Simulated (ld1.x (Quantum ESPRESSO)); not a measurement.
# An RRKJ potential for Eu, from input to tests, part 2 of 2

Task: generate the file, and judge it by its errors in other configurations, its logarithmic derivatives, its ghosts and its cutoff.

ld1.x (Quantum ESPRESSO) 7.5; PBE, scalar-relativistic. The steps go on from the part before.

### 3 Configuration tests

Input file Eu.test.in:

```
 &input
   title='Eu', zed=63., rel=1, dft='PBE', iswitch=2,
   config='[Xe] 4f7 5d0 6s2 6p0'
 /
 &test
   file_pseudo='Eu.UPF', nconf=8,
   configts(1)='4f7 5s2 5p6 5d0 6s2 6p0',
   configts(2)='4f7 5s2 5p6 5d0 6s1 6p0',
   configts(3)='4f7 5s2 5p6 5d0 6s0 6p0',
   configts(4)='4f6 5s2 5p6 5d0 6s0 6p0',
   configts(5)='4f7 5s2 5p6 5d0 6s1 6p1',
   configts(6)='4f7 5s2 5p6 5d1 6s0 6p0',
   configts(7)='4f7 5s2 5p5 5d0 6s2 6p0',
   configts(8)='4f7 5s2 5p6 5d0 6s1.5 6p0'
 /
```

On the command line:

```console
$ ld1.x < Eu.test.in > Eu.test.out
```

Eu.test.out, the pseudopotential blocks:

```text
     ---------------------- Testing the pseudopotential ----------------------

     Eu
     scalar relativistic calculation

     atomic number is 63.00   valence charge is 17.00
     dft =PBE   lsd =0 sic =0 latt =0  beta=0.20 tr2=1.0E-14
     mesh =1261 r(mesh) = 100.16965 xmin = -7.00 dx = 0.01250

     n l     nl             e AE (Ry)        e PS (Ry)    De AE-PS (Ry)
     4 3     4F   1( 7.00)       -0.19965       -0.19965        0.00000
     1 0     5S   1( 2.00)       -3.28277       -3.28277        0.00000
     2 1     5P   1( 6.00)       -1.74730       -1.74730       -0.00000
     3 2     5D   1( 0.00)       -0.11443       -0.11443        0.00000
     2 0     6S   1( 2.00)       -0.26626       -0.28326        0.01700  !
     3 1     6P   1( 0.00)       -0.08792       -0.08919        0.00128

     eps = 6.6E-15  iter = 23

     Etot =  -21688.134426 Ry,  -10844.067213 Ha, -295082.101416 eV
     Etotps =  -187.354747 Ry,     -93.677373 Ha,   -2549.091191 eV

     Ekin =     177.696155 Ry,      88.848077 Ha,    2417.679352 eV
     Encl =    -382.160666 Ry,    -191.080333 Ha,   -5199.560746 eV
     Ehrt =     174.606622 Ry,      87.303311 Ha,    2375.644121 eV
     Ecxc =     -20.864003 Ry,     -10.432001 Ha,    -283.869221 eV
     Epseu=    -136.632855 Ry,     -68.316428 Ha,   -1858.984697 eV

     ---------------------- End of pseudopotential test ----------------------

     ---------------------- Testing the pseudopotential ----------------------

     Eu
     scalar relativistic calculation

     atomic number is 63.00   valence charge is 17.00
     dft =PBE   lsd =0 sic =0 latt =0  beta=0.20 tr2=1.0E-14
     mesh =1261 r(mesh) = 100.16965 xmin = -7.00 dx = 0.01250

     n l     nl             e AE (Ry)        e PS (Ry)    De AE-PS (Ry)
     4 3     4F   1( 7.00)       -0.65419       -0.67113        0.01694  !
     1 0     5S   1( 2.00)       -3.74202       -3.75734        0.01532  !
     2 1     5P   1( 6.00)       -2.20537       -2.21994        0.01457  !
     3 2     5D   1( 0.00)       -0.52385       -0.53314        0.00929  !
     2 0     6S   1( 1.00)       -0.62670       -0.65764        0.03094  !
     3 1     6P   1( 0.00)       -0.39243       -0.40012        0.00768  !

     eps = 4.6E-15  iter = 19

     Etot =  -21687.692061 Ry,  -10843.846031 Ha, -295076.082731 eV
     Etotps =  -186.888661 Ry,     -93.444330 Ha,   -2542.749768 eV
     dEtot_ae =       0.442365 Ry
     dEtot_ps =       0.466086 Ry,   Delta E=      -0.023721 Ry

     Ekin =     178.159632 Ry,      89.079816 Ha,    2423.985280 eV
     Encl =    -374.077851 Ry,    -187.038925 Ha,   -5089.588439 eV
     Ehrt =     166.874044 Ry,      83.437022 Ha,    2270.437032 eV
     Ecxc =     -20.576614 Ry,     -10.288307 Ha,    -279.959102 eV
     Epseu=    -137.267872 Ry,     -68.633936 Ha,   -1867.624538 eV

     ---------------------- End of pseudopotential test ----------------------

     ---------------------- Testing the pseudopotential ----------------------

     Eu
     scalar relativistic calculation

     atomic number is 63.00   valence charge is 17.00
     dft =PBE   lsd =0 sic =0 latt =0  beta=0.20 tr2=1.0E-14
     mesh =1261 r(mesh) = 100.16965 xmin = -7.00 dx = 0.01250

     n l     nl             e AE (Ry)        e PS (Ry)    De AE-PS (Ry)
     4 3     4F   1( 7.00)       -1.18690       -1.22895        0.04205  !
     1 0     5S   1( 2.00)       -4.28010       -4.31661        0.03651  !
     2 1     5P   1( 6.00)       -2.73905       -2.77302        0.03396  !
     3 2     5D   1( 0.00)       -1.00115       -1.02107        0.01991  !
     2 0     6S   1( 0.00)       -1.02646       -1.07821        0.05175  !
     3 1     6P   1( 0.00)       -0.72712       -0.74602        0.01890  !

     eps = 6.5E-15  iter = 15

     Etot =  -21686.866256 Ry,  -10843.433128 Ha, -295064.847080 eV
     Etotps =  -186.022101 Ry,     -93.011051 Ha,   -2530.959621 eV
     dEtot_ae =       1.268170 Ry
     dEtot_ps =       1.332646 Ry,   Delta E=      -0.064476 Ry

     Ekin =     178.771457 Ry,      89.385729 Ha,    2432.309586 eV
     Encl =    -364.526013 Ry,    -182.263007 Ha,   -4959.629072 eV
     Ehrt =     158.235278 Ry,      79.117639 Ha,    2152.900631 eV
     Ecxc =     -20.264590 Ry,     -10.132295 Ha,    -275.713797 eV
     Epseu=    -138.238232 Ry,     -69.119116 Ha,   -1880.826968 eV

     ---------------------- End of pseudopotential test ----------------------

     ---------------------- Testing the pseudopotential ----------------------

     Eu
     scalar relativistic calculation

     atomic number is 63.00   valence charge is 17.00
     dft =PBE   lsd =0 sic =0 latt =0  beta=0.20 tr2=1.0E-14
     mesh =1261 r(mesh) = 100.16965 xmin = -7.00 dx = 0.01250

     n l     nl             e AE (Ry)        e PS (Ry)    De AE-PS (Ry)
     4 3     4F   1( 6.00)       -2.43265       -2.46025        0.02760  !
     1 0     5S   1( 2.00)       -5.35666       -5.40344        0.04679  !
     2 1     5P   1( 6.00)       -3.74331       -3.78674        0.04343  !
     3 2     5D   1( 0.00)       -1.80639       -1.78574       -0.02064  !
     2 0     6S   1( 0.00)       -1.63452       -1.72713        0.09261  !
     3 1     6P   1( 0.00)       -1.24859       -1.27841        0.02982  !

     eps = 6.1E-15  iter = 19

     Etot =  -21685.072764 Ry,  -10842.536382 Ha, -295040.445375 eV
     Etotps =  -184.194186 Ry,     -92.097093 Ha,   -2506.089565 eV
     dEtot_ae =       3.061663 Ry
     dEtot_ps =       3.160561 Ry,   Delta E=      -0.098899 Ry

     Ekin =     165.016141 Ry,      82.508070 Ha,    2245.158974 eV
     Encl =    -345.263226 Ry,    -172.631613 Ha,   -4697.545496 eV
     Ehrt =     141.608540 Ry,      70.804270 Ha,    1926.682337 eV
     Ecxc =     -18.997794 Ry,      -9.498897 Ha,    -258.478155 eV
     Epseu=    -126.557847 Ry,     -63.278923 Ha,   -1721.907225 eV

     ---------------------- End of pseudopotential test ----------------------

     ---------------------- Testing the pseudopotential ----------------------

     Eu
     scalar relativistic calculation

     atomic number is 63.00   valence charge is 17.00
     dft =PBE   lsd =0 sic =0 latt =0  beta=0.20 tr2=1.0E-14
     mesh =1261 r(mesh) = 100.16965 xmin = -7.00 dx = 0.01250

     n l     nl             e AE (Ry)        e PS (Ry)    De AE-PS (Ry)
     4 3     4F   1( 7.00)       -0.29615       -0.30900        0.01285  !
     1 0     5S   1( 2.00)       -3.38281       -3.39396        0.01115  !
     2 1     5P   1( 6.00)       -1.84625       -1.85643        0.01018  !
     3 2     5D   1( 0.00)       -0.18669       -0.19226        0.00557  !
     2 0     6S   1( 1.00)       -0.32010       -0.34385        0.02375  !
     3 1     6P   1( 1.00)       -0.13127       -0.13634        0.00506  !

     eps = 6.3E-15  iter = 25

     Etot =  -21687.950856 Ry,  -10843.975428 Ha, -295079.603810 eV
     Etotps =  -187.153901 Ry,     -93.576951 Ha,   -2546.358549 eV
     dEtot_ae =       0.183571 Ry
     dEtot_ps =       0.200846 Ry,   Delta E=      -0.017275 Ry

     Ekin =     178.198136 Ry,      89.099068 Ha,    2424.509150 eV
     Encl =    -380.298853 Ry,    -190.149426 Ha,   -5174.229487 eV
     Ehrt =     172.821151 Ry,      86.410576 Ha,    2351.351552 eV
     Ecxc =     -20.777584 Ry,     -10.388792 Ha,    -282.693437 eV
     Epseu=    -137.096751 Ry,     -68.548376 Ha,   -1865.296325 eV

     ---------------------- End of pseudopotential test ----------------------

     ---------------------- Testing the pseudopotential ----------------------

     Eu
     scalar relativistic calculation

     atomic number is 63.00   valence charge is 17.00
     dft =PBE   lsd =0 sic =0 latt =0  beta=0.20 tr2=1.0E-14
     mesh =1261 r(mesh) = 100.16965 xmin = -7.00 dx = 0.01250

     n l     nl             e AE (Ry)        e PS (Ry)    De AE-PS (Ry)
     4 3     4F   1( 7.00)       -0.52805       -0.57640        0.04834  !
     1 0     5S   1( 2.00)       -3.60834       -3.64934        0.04100  !
     2 1     5P   1( 6.00)       -2.07985       -2.11628        0.03642  !
     3 2     5D   1( 1.00)       -0.44008       -0.46252        0.02245  !
     2 0     6S   1( 0.00)       -0.56935       -0.60524        0.03589  !
     3 1     6P   1( 0.00)       -0.35124       -0.36312        0.01188  !

     eps = 5.2E-15  iter = 20

     Etot =  -21687.575657 Ry,  -10843.787828 Ha, -295074.498964 eV
     Etotps =  -186.755005 Ry,     -93.377502 Ha,   -2540.931282 eV
     dEtot_ae =       0.558770 Ry
     dEtot_ps =       0.599742 Ry,   Delta E=      -0.040972 Ry

     Ekin =     178.819292 Ry,      89.409646 Ha,    2432.960414 eV
     Encl =    -376.068715 Ry,    -188.034358 Ha,   -5116.675535 eV
     Ehrt =     168.483011 Ry,      84.241505 Ha,    2292.328142 eV
     Ecxc =     -20.712002 Ry,     -10.356001 Ha,    -281.801143 eV
     Epseu=    -137.276590 Ry,     -68.638295 Ha,   -1867.743160 eV

     ---------------------- End of pseudopotential test ----------------------

     ---------------------- Testing the pseudopotential ----------------------

     Eu
     scalar relativistic calculation

     atomic number is 63.00   valence charge is 17.00
     dft =PBE   lsd =0 sic =0 latt =0  beta=0.20 tr2=1.0E-14
     mesh =1261 r(mesh) = 100.16965 xmin = -7.00 dx = 0.01250

     n l     nl             e AE (Ry)        e PS (Ry)    De AE-PS (Ry)
     4 3     4F   1( 7.00)       -1.00490       -0.99872       -0.00618  !
     1 0     5S   1( 2.00)       -4.08041       -4.06982       -0.01059  !
     2 1     5P   1( 5.00)       -2.51012       -2.50367       -0.00646  !
     3 2     5D   1( 0.00)       -0.71453       -0.69713       -0.01740  !
     2 0     6S   1( 2.00)       -0.73716       -0.76826        0.03110  !
     3 1     6P   1( 0.00)       -0.46400       -0.46716        0.00316

     eps = 9.6E-15  iter = 24

     Etot =  -21686.017989 Ry,  -10843.008994 Ha, -295053.305816 eV
     Etotps =  -185.239205 Ry,     -92.619602 Ha,   -2520.307774 eV
     dEtot_ae =       2.116438 Ry
     dEtot_ps =       2.115542 Ry,   Delta E=       0.000895 Ry

     Ekin =     180.508608 Ry,      90.254304 Ha,    2455.944729 eV
     Encl =    -367.400037 Ry,    -183.700019 Ha,   -4998.732160 eV
     Ehrt =     162.083060 Ry,      81.041530 Ha,    2205.252373 eV
     Ecxc =     -20.118957 Ry,     -10.059479 Ha,    -273.732361 eV
     Epseu=    -140.311878 Ry,     -70.155939 Ha,   -1909.040354 eV

     ---------------------- End of pseudopotential test ----------------------

     ---------------------- Testing the pseudopotential ----------------------

     Eu
     scalar relativistic calculation

     atomic number is 63.00   valence charge is 17.00
     dft =PBE   lsd =0 sic =0 latt =0  beta=0.20 tr2=1.0E-14
     mesh =1261 r(mesh) = 100.16965 xmin = -7.00 dx = 0.01250

     n l     nl             e AE (Ry)        e PS (Ry)    De AE-PS (Ry)
     4 3     4F   1( 7.00)       -0.41607       -0.42373        0.00766  !
     1 0     5S   1( 2.00)       -3.50139       -3.50847        0.00708  !
     2 1     5P   1( 6.00)       -1.96562       -1.97244        0.00682  !
     3 2     5D   1( 0.00)       -0.30942       -0.31383        0.00442
     2 0     6S   1( 1.50)       -0.44062       -0.46394        0.02332  !
     3 1     6P   1( 0.00)       -0.23383       -0.23779        0.00397

     eps = 3.8E-15  iter = 19

     Etot =  -21687.958331 Ry,  -10843.979166 Ha, -295079.705522 eV
     Etotps =  -187.168531 Ry,     -93.584265 Ha,   -2546.557593 eV
     dEtot_ae =       0.176095 Ry
     dEtot_ps =       0.186216 Ry,   Delta E=      -0.010121 Ry

     Ekin =     177.908285 Ry,      88.954142 Ha,    2420.565525 eV
     Encl =    -378.318672 Ry,    -189.159336 Ha,   -5147.287748 eV
     Ehrt =     170.876187 Ry,      85.438093 Ha,    2324.888957 eV
     Ecxc =     -20.724613 Ry,     -10.362306 Ha,    -281.972721 eV
     Epseu=    -136.909718 Ry,     -68.454859 Ha,   -1862.751606 eV

     ---------------------- End of pseudopotential test ----------------------
```

The tests as a table, with energies relative to 4f7 5s2 5p6 5d0 6s2 6p0.

| valence configuration | charge | ΔE all-electron (eV) | error AE − PS (meV) |
| --- | --- | --- | --- |
| 4f7 5s2 5p6 5d0 6s1 6p0 | +1 | 6.019 | -323 |
| 4f7 5s2 5p6 5d0 6s0 6p0 | +2 | 17.254 | -877 |
| 4f6 5s2 5p6 5d0 6s0 6p0 | +3 | 41.656 | -1346 |
| 4f7 5s2 5p6 5d0 6s1 6p1 | 0 | 2.498 | -235 |
| 4f7 5s2 5p6 5d1 6s0 6p0 | +1 | 7.602 | -557 |
| 4f7 5s2 5p5 5d0 6s2 6p0 | +1 | 28.796 | +12 |
| 4f7 5s2 5p6 5d0 6s1.5 6p0 | +0.5 | 2.396 | -138 |

### 4 Scattering by logarithmic derivatives

Taken from the files of the generation run. The phase is arctan(r·u′/u) with u = r·R, unwrapped, with energies in Ry. A pole is an energy at which the radial function vanishes at the test radius. The pseudo phase is shifted by a multiple of π to meet the all-electron one at the reference energy. Levels narrower than the energy grid can be missing from the poles. The last column is the largest difference on the grid between −1 and +1 Ry.

```tsv
channel	radius (bohr)	reference (Ry)	poles AE	poles PS	window around the reference with phases within 0.05 rad (Ry)	largest difference near zero (rad)
s	4.32	-3.28	-3.29, 0.34, 3.49	-3.29, 0.26, 2.99	below -0.5	0.202
p	4.32	-1.75	-1.75, 0.97, 4.34	-1.75, 0.94, 4.23	below 2.0	0.028
d	4.32	-0.11	0.08, 2.22	0.08, 2.66	below 0.6	0.484
f	4.32	-0.20	-0.19, 1.62, 4.21	-0.19, 1.63, 4.32	below 2.5	0.001
```

Phases (rad) along the scan:

```csv
E (Ry),d AE,d PS,s AE,s PS
-5.00,1.466,1.466,1.462,1.462
-4.48,1.460,1.460,1.456,1.456
-3.96,1.453,1.453,1.447,1.447
-3.44,1.445,1.445,1.436,1.436
-2.92,1.433,1.434,-1.718,-1.718
-2.40,1.419,1.419,-1.737,-1.737
-1.88,1.398,1.398,-1.766,-1.766
-1.36,1.365,1.365,-1.818,-1.818
-0.84,1.299,1.300,-1.957,-1.961
-0.32,0.961,0.964,-3.373,-3.574
0.20,-1.688,-1.681,-4.650,-4.687
0.72,-2.190,-2.096,-4.827,-4.873
1.24,-4.279,-4.058,-5.036,-5.253
1.76,-4.616,-4.550,-6.568,-7.389
2.28,-4.722,-4.666,-7.624,-7.733
2.80,-4.804,-4.727,-7.772,-7.830
3.32,-4.947,-4.776,-7.838,-7.893
3.84,-6.140,-4.834,-7.885,-7.967
4.36,-7.615,-4.933,-7.936,-8.168
4.88,-7.761,-5.267,-8.021,-10.360
```

### 5 Plane-wave convergence, by spherical Bessel functions

This step uses the generator's waves and projectors in a separate script. Basis: spherical Bessel functions vanishing at 20 bohr, q² up to the cutoff; potential fixed at the reference.

All-electron valence levels (Ry): 5p -1.7473, 6p -0.0879, 5d -0.1144, 4f -0.1996, 5s -3.2828, 6s -0.2663. The lowest levels of each channel (Ry) by cutoff; the last column sums, over occupied levels, occupation times the distance from the level at 400 Ry. A positive value at high cutoff is not a bound level.

```csv
cutoff (Ry),p #1,p #2,d #1,f #1,s #1,s #2,Σ f·Δε (mRy)
8,-1.6788,-0.0833,-0.1116,0.0921,-3.0597,-0.2657,2934.5
21,-1.7472,-0.0888,-0.1144,0.0921,-3.2686,-0.2814,2075.0
45,-1.7473,-0.0891,-0.1144,0.0921,-3.2808,-0.2829,2047.0
90,-1.7473,-0.0891,-0.1144,0.0913,-3.2828,-0.2833,2037.2
160,-1.7473,-0.0891,-0.1144,-0.1985,-3.2828,-0.2833,8.3
230,-1.7473,-0.0891,-0.1144,-0.1996,-3.2828,-0.2833,0.8
300,-1.7473,-0.0891,-0.1144,-0.1997,-3.2828,-0.2833,0.2
400,-1.7473,-0.0891,-0.1144,-0.1997,-3.2828,-0.2833,0.0
```

The sum stays within 10 mRy from 160 Ry and within 1 mRy from 230 Ry. The sum leaves out empty levels, which can need more. Ghost test: no level below the all-electron spectrum of its channel (p, d, f, s tested).

### 6 Results

The summary covers parts 1 to 2.

| quantity | value |
| --- | --- |
| cutoffs for 10 and 1 mRy, occupied levels | 160 Ry and 230 Ry |
| bound ghosts | none found |
| largest miss of a reference level | 231 meV (6s) |
| largest test error (AE − PS) | -1346 meV, for 4f6 5s2 5p6 5d0 6s0 6p0 |
| largest phase difference near zero energy, channels read | 0.484 rad |

In words: Already in the reference configuration the 6s level is off by 231 meV; it has no partial wave or projector of its own. The worst unpolarised test, 4f6 5s2 5p6 5d0 6s0 6p0, is off by 1346 meV on 41.7 eV; by total energies transferability rates as poor. It counts as very hard, with 160 Ry needed at the looser tolerance. The slowest occupied level is 4f: taken alone it needs 180 Ry to come within 1 mRy, against 50 Ry for 5s. The Bessel-basis test finds no level below the valence levels. Near zero energy the largest phase difference among the channels read is 0.48 rad, in the d channel. All of this concerns the isolated atom, not yet a solid.

Timing: the run behind this needed 2.3 s on one thread (processor not recorded).
